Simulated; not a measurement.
# CH2OSSi: atomisation energy from a Python script

Wanted for CH2OSSi: an atomisation energy.

Computed with an electronic-structure code, driven from Python. Level of theory: r2SCAN/cc-pVDZ.

## 1. The system

Bond lengths: O1–C2 1.255 Å, C2–Si3 1.714 Å, C2–S4 1.620 Å, Si3–S4 2.392 Å, Si3–H5 1.512 Å, Si3–H6 1.501 Å. Angles: O1–C2–Si3 131.1°, O1–C2–S4 137.1°, Si3–C2–S4 91.7°, C2–Si3–S4 42.6°, C2–Si3–H5 119.6°, C2–Si3–H6 121.0°, S4–Si3–H5 100.0°, S4–Si3–H6 102.2°, H5–Si3–H6 110.7°, C2–S4–Si3 45.7°.

The script holds or builds the structure itself.

## 2. The script

The input, tae_ch2ossi.py:

```python
# -*- coding: utf-8 -*-
"""Energy to split CH2OSSi into its atoms."""

from collections import Counter

import dft as az
from ase import Atoms

BASIS = "cc-pVDZ"
XC = "r2SCAN"


def energy(molecule, charge=0, unpaired=0):
    calc = molecule.calculation().basis(gaussian=BASIS).functional(XC)
    if charge:
        calc = calc.charge(charge)
    if unpaired:
        calc = calc.spin("collinear", total=unpaired)
    return calc.run(threads=1).report["free_energy_ev"]

atoms = Atoms(["O", "C", "Si", "S", "H", "H"], positions=[
    (-0.563, -2.0159, 0.5142),
    (-0.5211, -0.8528, 0.0454),
    (0.6305, 0.4011, 0.2435),
    (-1.3849, 0.0405, -0.9943),
    (1.5785, 0.729, -0.8883),
    (0.3022, 1.6341, 1.0333),
])
ch2ossi = az.Crystal.molecule_from_ase(atoms)

# unpaired electrons of the ground-state atoms
unpaired = {"O": 2, "C": 2, "Si": 2, "S": 2, "H": 1}
counts = Counter(site.symbol for site in ch2ossi.cartesian_sites)
atom_energy = {s: energy(az.Crystal.molecule().atom(s, (0, 0, 0)), 0, unpaired[s]) for s in counts}
whole = energy(ch2ossi, 0, 0)
for s, e in atom_energy.items():
    print(f"{s:2s} x{counts[s]}  {e:14.5f} eV")
print(f"CH2OSSi: {whole:.5f} eV")
split = sum(counts[s] * e for s, e in atom_energy.items()) - whole
print(f"atomisation energy (no zero-point term): {96.485332 * split:.1f} kJ/mol, {split / sum(counts.values()):.3f} eV an atom")
```

## 3. What the engine is handed

The package turns the script's settings into the engine's input (first run):

```yaml
crystal:
  periodic: [false, false, false]
  atoms:
    - { symbol: O, position_ang: [0.0, 0.0, 0.0] }
basis:
  gaussian:
    orbitals: cc-pVDZ
hamiltonian:
  xc: r2scan
magnetization:
  spin_polarized: true
  initial_magnetization: 2.0
```

## 4. The run

Command:

```
$ python tae_ch2ossi.py
```

What it wrote:

```text
O  x1     -2041.73156 eV
C  x1     -1029.30532 eV
Si x1     -7873.31099 eV
S  x1    -10832.23005 eV
H  x2       -13.58415 eV
CH2OSSi: -21824.83736 eV
atomisation energy (no zero-point term): 2035.0 kJ/mol, 3.515 eV an atom
```

Run time: 9 s. Hardware: 1 thread of Arm Neoverse V1, shared host; peak memory 0.2 GiB.

## 5. Inputs of later runs

The engine's inputs for some of the other runs:

Run 2, against run 1:

```diff
@@ -4 +4 @@
-    - { symbol: O, position_ang: [0.0, 0.0, 0.0] }
+    - { symbol: C, position_ang: [0.0, 0.0, 0.0] }
```

Run 3, against run 1:

```diff
@@ -4 +4 @@
-    - { symbol: O, position_ang: [0.0, 0.0, 0.0] }
+    - { symbol: Si, position_ang: [0.0, 0.0, 0.0] }
```

Run 5, against run 1:

```diff
@@ -4 +4 @@
-    - { symbol: O, position_ang: [0.0, 0.0, 0.0] }
+    - { symbol: H, position_ang: [0.0, 0.0, 0.0] }
@@ -12 +12 @@
-  initial_magnetization: 2.0
+  initial_magnetization: 1.0
```

## 6. The runs side by side

One row for each of the 6 runs:

| run | system | unpaired or total moment | energy (eV) | <S²> | SCF cycles | CPU time (s) |
| --- | --- | --- | --- | --- | --- | --- |
| 1 | O | 2 | -2041.7316 | 2.00 | 11 | 0.46 |
| 2 | C | 2 | -1029.3053 | 2.00 | 23 | 0.56 |
| 3 | Si | 2 | -7873.3110 | 2.01 | 55 | 1.9 |
| 4 | S | 2 | -10832.2301 | 2.00 | 35 | 1.1 |
| 5 | H | 1 | -13.5842 | 0.75 | 5 | 0.29 |
| 6 | CH2OSSi | not set | -21824.8374 | 0.00 | 18 | 4.1 |

Totals carry meaning only in balanced differences at one level of theory.

## 7. Results

```
                         quantity          value
atomisation energy, no zero point  2035.0 kJ/mol
                    runs compared              6
```

What this shows: Zero-point motion and spin-orbit terms of the atoms are left out, and both would lower it. 2035.0 kJ/mol from the electronic energies, without the zero-point term. What to keep in mind:
- The geometry is a force-field or estimated start, not a minimum of this method, and the basis set is short of its limit. All parts are taken at fixed geometry, without zero-point energy.
- For Al to Cl the sets with a tight d function, cc-pV(X+d)Z, are usual.
